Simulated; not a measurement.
# YLu2O4: testing the lowest cell of a search, part 4 of 4

A search for YLu2O4 left this cell lowest. How does it stand further tests, what are its properties?

DFT PBE, scalar-relativistic, plane waves, PAW. Earlier steps stand in the parts before.

**7. Point at V/V0 = 0.91**

Contents of input.yaml:

```yaml
crystal:
  lattice:
    - [1.8141021871, 1.0473723861, 8.545127455]
    - [-1.8141021871, 1.0473723861, 8.545127455]
    - [0.0, -2.0947447722, 8.545127455]
  atoms:
    - { symbol: "Y", position: [0.0, 0.0, 0.0] }
    - { symbol: Lu, position: [0.7846330487, 0.7846330487, 0.7846330487] }
    - { symbol: Lu, position: [0.2153669513, 0.2153669513, 0.2153669513] }
    - { symbol: O, position: [0.1220592653, 0.1220592653, 0.1220592653] }
    - { symbol: O, position: [0.7032737794, 0.7032737794, 0.7032737794] }
    - { symbol: O, position: [0.8779407347, 0.8779407347, 0.8779407347] }
    - { symbol: O, position: [0.2967262206, 0.2967262206, 0.2967262206] }
basis:
  ecutwfc: 420
kpoints:
  mp_grid: { grid: [12, 12, 12] }
hamiltonian:
  xc: pbe
scf:
  occupations: { method: gaussian, width: 0.1 }
output:
  forces: true
  stress: true
  eigenvalues: true
relax:
  adjacent_minimum: "off"
  f_tol: 0.01
  max_steps: 30
  cell: { stress_tol: 0.1, fix: [volume] }
```

Command:

```
$ dft run input.yaml --threads 1 --pin off --max-ram 2560MiB --backend cpu --events-out ev --progress --plain --runs-dir out
```

What it wrote:

```text
Warning: RAYON_NUM_THREADS=4 ignored (pool sized by the plan → 1); use --threads N
basis.fft_grid_basis auto: the FFT boxes are laid along the combinations [[1, 0, -1], [0, 1, -1], [0, 0, 1]] of the cell's own vectors, 3.628, 3.628 and 8.798 Å long. The dense box has 25×25×60 points. Along the cell's own vectors, as sized, it would have 60×60×60, 5.76 times as many. Of the 12 symmetry operations that the crystal satisfies within crystal.symmetry.tolerance (time reversal apart; of a slab, those that keep its plane) the dense box along the cell's own vectors carries 12, and the one as laid loses 8 of those. basis.fft_grid_basis: typed keeps the cell's own vectors: state it where this run's energies or levels are differenced outside the engine with another run's, or held beside a run that keeps those vectors.
Engine: dft, aarch64-unknown-linux-gnu
Pseudopotentials: kind: paw
Pseudopotential: Y, paw, valence charge 11, recommended cutoff 420 eV (normal), Y.paw
Pseudopotential: Lu, paw, valence charge 25, recommended cutoff 420 eV (normal), Lu.paw
Pseudopotential: O, paw, valence charge 6, recommended cutoff 420 eV (normal), O.paw
Functional definition: PBE
  parameter kappa = 0.804
  parameter beta = 0.06672455060314922
  exchange = pbe_x(kappa = kappa, mu = beta*pi^2/3)
  correlation = pbe_c(beta = beta)
Crystal: 7 atoms, lattice volume = 97.417 Å³
Basis set: ecut = 420 eV, 1871 PW (Γ), FFT grids on a1−a3, a2−a3, a3, exchange–correlation on 50×50×120 points (8 copies of the dense FFT grid, shifted against one another)
Bands: 51, of which v1, the nominal top of the filled ones, is band 43 counted from 1 (42 counted from 0)
Symmetry: 12 space group operations
Space group: R-3m (ITA 166), of the structure as read, at distance tolerance 4.6e-5 Å
k-points: 189 of 1728
Non-local potential: Y, projectors of the file, l = 0: 3, l = 1: 2, l = 2: 2, l = 3: 1
Non-local potential: Lu, projectors of the file, l = 0: 3, l = 1: 2, l = 2: 2, l = 3: 3
Non-local potential: O, projectors of the file, l = 0: 2, l = 1: 2, l = 2: 1
PAW form: soft (Blöchl's): semilocal exchange-correlation on the pseudo side does not see the compensation charge
PAW one-centre angular grid: Y, 590 points (default); XC on 64 Gauss nodes
PAW one-centre angular grid: Lu, 590 points (default); XC on 64 Gauss nodes
PAW one-centre angular grid: O, 110 points (default); XC on 64 Gauss nodes
Initial density: superposition of atomic densities (neutral atoms: chi_scale 0, normalization atom), corrected by the library's trained network
Initial wavefunctions: pseudopotential atomic-orbital guess
Functional: x = pbe(κ = 0.804, μ = 0.2195149727645171), c = pbe(β = 0.06672455060314922)
SCF iter   1: F=—  HF=-35595.660578 eV  |F-HF|=—  |Δ(HF+E_count)|=         —  Δρ=6.94e-3  dr2=3.31e-1  ethr=1.77e-3  ⟨swp⟩=8.2  Hψ=44905  notcnv=0
preconditioner: auto → LDOS  [metal: Δε(μ)=0.007 eV  Ē_g=14.511 eV  σ=0.100 eV  W_gap=0.04  n_scr=36 (ndim 8)  ℏωp=33.4 eV  f_vac=0.040  D(μ)=1.35/eV (n_scr^D=4)  β→1.0]
SCF iter   2: F=—  HF=-35595.654625 eV  |F-HF|=—  |Δ(HF+E_count)|=   5.95e-3  Δρ=1.25e-2  dr2=4.32e-1  ethr=3.90e-4  ⟨swp⟩=5.0  Hψ=26200  notcnv=0  defer=396
SCF iter   3: F=—  HF=-35595.566682 eV  |F-HF|=—  |Δ(HF+E_count)|=   8.79e-2  Δρ=2.09e-3  dr2=7.38e-3  ethr=3.90e-4  ⟨swp⟩=4.6  Hψ=18337  notcnv=0  defer=390
SCF iter   4: F=—  HF=-35595.566432 eV  |F-HF|=—  |Δ(HF+E_count)|=   2.50e-4  Δρ=1.21e-3  dr2=1.76e-3  ethr=8.68e-6  ⟨swp⟩=3.2  Hψ=23600  notcnv=0  defer=367
SCF iter   5: F=—  HF=-35595.566015 eV  |F-HF|=—  |Δ(HF+E_count)|=   4.17e-4  Δρ=7.42e-4  dr2=4.16e-4  ethr=2.07e-6  ⟨swp⟩=3.5  Hψ=21836  notcnv=0  defer=367
SCF iter   6: F=—  HF=-35595.565804 eV  |F-HF|=—  |Δ(HF+E_count)|=   2.11e-4  Δρ=2.72e-4  dr2=6.68e-5  ethr=4.89e-7  ⟨swp⟩=3.1  Hψ=23073  notcnv=0  defer=367
SCF iter   7: F=—  HF=-35595.565943 eV  |F-HF|=—  |Δ(HF+E_count)|=   1.39e-4  Δρ=9.83e-5  dr2=9.75e-6  ethr=7.86e-8  ⟨swp⟩=2.1  Hψ=17186  notcnv=0  defer=367
SCF iter   8: F=—  HF=-35595.565946 eV  |F-HF|=—  |Δ(HF+E_count)|=   2.62e-6  Δρ=3.78e-5  dr2=1.12e-6  ethr=1.15e-8  ⟨swp⟩=2.2  Hψ=16518  notcnv=0  defer=367
SCF iter   9: F=—  HF=-35595.565946 eV  |F-HF|=—  |Δ(HF+E_count)|=   7.64e-7  Δρ=1.70e-5  dr2=2.20e-7  ethr=1.31e-9  ⟨swp⟩=2.1  Hψ=16532  notcnv=0  defer=367
SCF iter  10: F=-35595.565946 eV  HF=-35595.565946 eV  |F-HF|=1.87e-8  |Δ(HF+E_count)|=   2.18e-8  Δρ=7.70e-6  dr2=4.73e-8  ethr=1.18e-10  ⟨swp⟩=17.8  Hψ=66707  notcnv=0
SCF 1 converged in 10 iterations: F = -35595.565946 eV  dr2 = 4.73e-8
relax step   1: F+E_penalty+E_count = -35595.56594635 eV  Δ(F+E_penalty+E_count) = +0.000e0 eV  max|allowed force component| = 4.230e-1 eV/Å  Δτ_max = 0.0000 Å  P = +15.329 GPa  Ω = 97.417 Å³  fix = [volume]  reactions: volume +15.329 GPa  (10 SCF iters, dr2 threshold 1.00e-7 eV, accepted)
Basis set: ecut = 420 eV, 1895 PW (Γ), FFT grids on a1−a3, a2−a3, a3, exchange–correlation on 50×50×120 points (8 copies of the dense FFT grid, shifted against one another)
Initial density: handed on by an earlier stage of this run
Initial wavefunctions: those handed on with the density
iter 1 solved again at ethr=1.16e-4 eV; its pass at ethr=3.10e-3 eV (dr2=9.89e-2 eV) is discarded
SCF iter   1: F=—  HF=-35595.640969 eV  |F-HF|=—  |Δ(HF+E_count)|=         —  Δρ=8.39e-3  dr2=9.38e-2  ethr=1.16e-4  ⟨swp⟩=2.7  Hψ=69224  notcnv=0
preconditioner: auto → LDOS  [metal: Δε(μ)=0.001 eV  Ē_g=14.429 eV  σ=0.100 eV  W_gap=0.01  n_scr=36 (ndim 8)  ℏωp=33.4 eV  f_vac=0.049  D(μ)=1.52/eV (n_scr^D=4)  β→1.0]
Step cancelled. What follows is not a result of the run: it is the report of the last solve that finished, which converged after 10 SCF iterations.
Free energy (F): -35595.565946 eV
Harris-Foulkes:  -35595.565946 eV  (|F-HF|=1.87e-8)
Internal energy: -35595.560092 eV  (E = F + TS)
E sigma→0 (E₀):  -35595.563019 eV
Entropy (-TS):   -0.005854 eV (-0.836 meV/atom)
Fermi energy:    15.854424 eV
--- Per-component energies (eV) ---
  E_band       = 74.041195
  E_kinetic    = 1868.281939
  E_local      = -16902.863880  (includes V_loc(G=0)·N_el)
  E_nonlocal   = 1394.131597
  E_hartree    = 7158.424741
  E_xc         = -915.814328
  E_vxc        = -1106.939276  (∫ρ·V_xc dr)
  E_paw        = -18208.195778  (= ΣΔE_a)
  E_vpaw       = 504.568678  (= ΣTr[D̂ρ^β])
  E_aug_tail   = 0.009967  (compensation charges beyond the density's cutoff)
  E_ewald      = -9989.534350
  E_smearing   = -0.005854  (= −TS)
  E_closure    = 0.000000  (closes the sum)
  Σ components = -35595.565946   (vs F -35595.565946, Δ=0.00e0)
--- Forces (eV/Å), atoms counted from 1 ---
  atom   1  Y     -0.00000000     0.00000000    -0.00000000
  atom   2  Lu     0.00000000    -0.00000000     0.42296109
  atom   3  Lu     0.00000000     0.00000000    -0.42296109
  atom   4  O      0.00000000     0.00000000    -0.26048131
  atom   5  O      0.00000000     0.00000000    -0.25639659
  atom   6  O      0.00000000    -0.00000000     0.26048131
  atom   7  O      0.00000000    -0.00000000     0.25639659
  max |Σ_I F_I| component: 1.11e-16 eV/Å
--- Stress (GPa, compression-positive) ---
       16.195062       0.000000       0.000000
        0.000000      16.195062      -0.000000
        0.000000      -0.000000      13.596656
  P = ⅓ Tr σ = 15.3289 GPa (153.289 kbar)
--- Band table (eV; the first three rows and the last of 189) ---
  k-point 0: bands = ["-41.0710", "-41.0327", "-28.4252", "-12.4001", "-11.9655", "-11.8845", "-11.8845", "-11.7783", "-11.7783", "-8.8567", "-8.2227", "-8.2227", "-5.5003", "-5.2682", "-4.5880", "-3.5397", "8.3254", "8.4104", "8.4104", "8.4769", "8.4769", "8.6111", "8.6111", "8.9143", "8.9283", "9.8391", "10.1951", "10.1951", "10.2039", "10.2165", "10.2165", "10.2410", "10.2410", "10.2620", "10.2926", "10.2984", "10.3086", "10.3086", "10.4219", "10.9659", "10.9659", "11.5778", "14.5926", "16.8251", "17.1914", "17.1914", "17.7369", "18.6547", "18.6547", "19.5066", "20.1995"]
  k-point 1: bands = ["-41.0694", "-41.0323", "-28.4215", "-12.4008", "-12.0161", "-11.8937", "-11.8893", "-11.8246", "-11.7833", "-8.8405", "-8.3159", "-8.2318", "-5.4065", "-5.1913", "-4.4884", "-3.5877", "8.2454", "8.3336", "8.4306", "8.4741", "8.5366", "8.5961", "8.6661", "8.9266", "9.0765", "9.8743", "10.1502", "10.1797", "10.2121", "10.2188", "10.2285", "10.2387", "10.2466", "10.2687", "10.2908", "10.3135", "10.3155", "10.3310", "10.4184", "10.8789", "10.9335", "11.5278", "14.8661", "16.8134", "17.2622", "17.3594", "17.8118", "18.5845", "18.5978", "19.5222", "20.1788"]
  k-point 2: bands = ["-41.0649", "-41.0311", "-28.4115", "-12.4107", "-12.1543", "-11.9374", "-11.9182", "-11.8964", "-11.7973", "-8.7978", "-8.5416", "-8.2568", "-5.1670", "-4.9880", "-4.2443", "-3.7054", "8.0885", "8.1222", "8.4258", "8.6030", "8.6475", "8.6995", "8.8163", "8.9607", "9.2599", "9.9452", "10.0357", "10.1421", "10.2209", "10.2227", "10.2406", "10.2521", "10.2682", "10.2914", "10.2923", "10.3485", "10.3723", "10.3857", "10.4093", "10.7357", "10.8629", "11.3957", "15.5274", "16.8130", "17.4170", "17.7047", "17.7944", "18.4607", "18.5797", "19.6884", "20.1805"]
  k-point 188: bands = ["-41.0710", "-41.0327", "-28.4252", "-12.4125", "-11.9469", "-11.8846", "-11.8846", "-11.7782", "-11.7782", "-8.8794", "-8.2227", "-8.2227", "-5.3921", "-5.2728", "-4.6843", "-3.5339", "8.2447", "8.4072", "8.4072", "8.5038", "8.5038", "8.5850", "8.5850", "8.7517", "9.2114", "9.8894", "10.1180", "10.1180", "10.2078", "10.2359", "10.2359", "10.2472", "10.2472", "10.2591", "10.2926", "10.2984", "10.4210", "10.4210", "10.5746", "10.8948", "10.8948", "11.2336", "14.9968", "16.0810", "17.3376", "17.3376", "18.6354", "18.6354", "18.7806", "19.8244", "19.8837"]
End of that report.
Error: SIGTERM received: cancelled by the caller after 1 completed SCF iterations
```

Wall time 1.8 min (1 thread of Arm Neoverse V2, shared host).

Time ran out before the run ended; nothing from it is used below.

**8. Powder pattern**

Computed from the final cell, indexed on its conventional cell:

Cu Kα1 powder pattern (kinematic, no thermal factors).
| 2θ (°) | relative intensity | assignment |
| --- | --- | --- |
| 10.02 | 54 | 0 0 3 |
| 27.70 | 42 | 1 0 1 |
| 28.32 | 79 | 1 0 -2 |
| 30.39 | 61 | 0 0 9 |
| 30.68 | 86 | 1 0 4 |
| 32.36 | 100 | 1 0 -5 |
| 36.48 | 28 | 1 0 7 |
| 40.90 | 12 | 0 0 12 |
| 44.15 | 39 | 1 0 10 |
| 47.01 | 9 | 1 0 -11 |
| 48.59 | 70 | 2 -1 0 |
| 49.75 | 8 | 2 -1 3 |
| 51.80 | 1 | 0 0 15 |
| 53.09 | 8 | 1 0 13 |
| 56.31 | 37 | 1 0 -14 |
| 56.85 | 5 | 2 0 -1 |
| 57.20 | 11 | 2 0 2 |
| 58.40 | 59 | 2 -1 9 |
| 58.58 | 15 | 2 0 -4 |
| 59.59 | 19 | 2 0 5 |
| 62.26 | 7 | 2 0 -7 |
| 63.06 | 6 | 1 0 16 |
| 63.22 | 5 | 0 0 18 |
| 65.34 | 16 | 2 -1 12 |
| 67.73 | 11 | 2 0 -10 |
| 69.92 | 3 | 2 0 11 |
| 73.75 | 2 | 2 -1 15 |
| 74.04 | 11 | 1 0 19 |
| 74.82 | 3 | 2 0 -13 |
| 75.39 | 2 | 0 0 21 |
| 77.52 | 14 | 2 0 14 |
| 77.98 | 4 | 3 -1 1 |
| 78.28 | 9 | 3 -1 -2 |
| 79.47 | 12 | 3 -1 4 |
| 80.36 | 17 | 3 -1 -5 |
| 82.72 | 7 | 3 -1 7 |
| 83.43 | 3 | 2 0 -16 |
| 83.57 | 14 | 2 -1 18 |
| 87.69 | 11 | 3 -1 10 |
| 88.67 | 2 | 0 0 24 |
| 89.73 | 3 | 3 -1 -11 |

**9. Summary of results**

This closing draws on all 4 parts.

| quantity | value |
| --- | --- |
| lowest cell found | space group R-3m (No. 166), a = 3.744 Å, b = 3.744 Å, c = 26.454 Å, α = 90.00°, β = 90.00°, γ = 120.00° |
| volume | 15.29 Å³/atom |
| energy over the elements | -3.23 eV/atom |
| gap | none (metal) |
| states at the Fermi level | 1.54 per eV per cell |
| Bader charges | Y +2.20, Lu +1.89, O -1.54 to -1.44 e |

In words: No phonon check of the final cell was finished. There is no gap at this level. Of the projected weight within 0.25 eV of the Fermi level, the largest part is Lu 5d (55 %) and O 2p (18 %). Bader charges reach 2.2 e, so charge transfer in this metal is strong. The energy over the elements is uncorrected, from the elements' standard structures; H, N, O, F and Cl as molecules. A negative formation energy is needed for stability but isn't enough; other structures and compounds were not set against it here. It is the lowest found among small cells, not a proven ground state. Spin-orbit coupling is left out, which matters for the bands of Lu. Spin polarisation is off in the runs that give these values; a magnetic solution could lie lower.
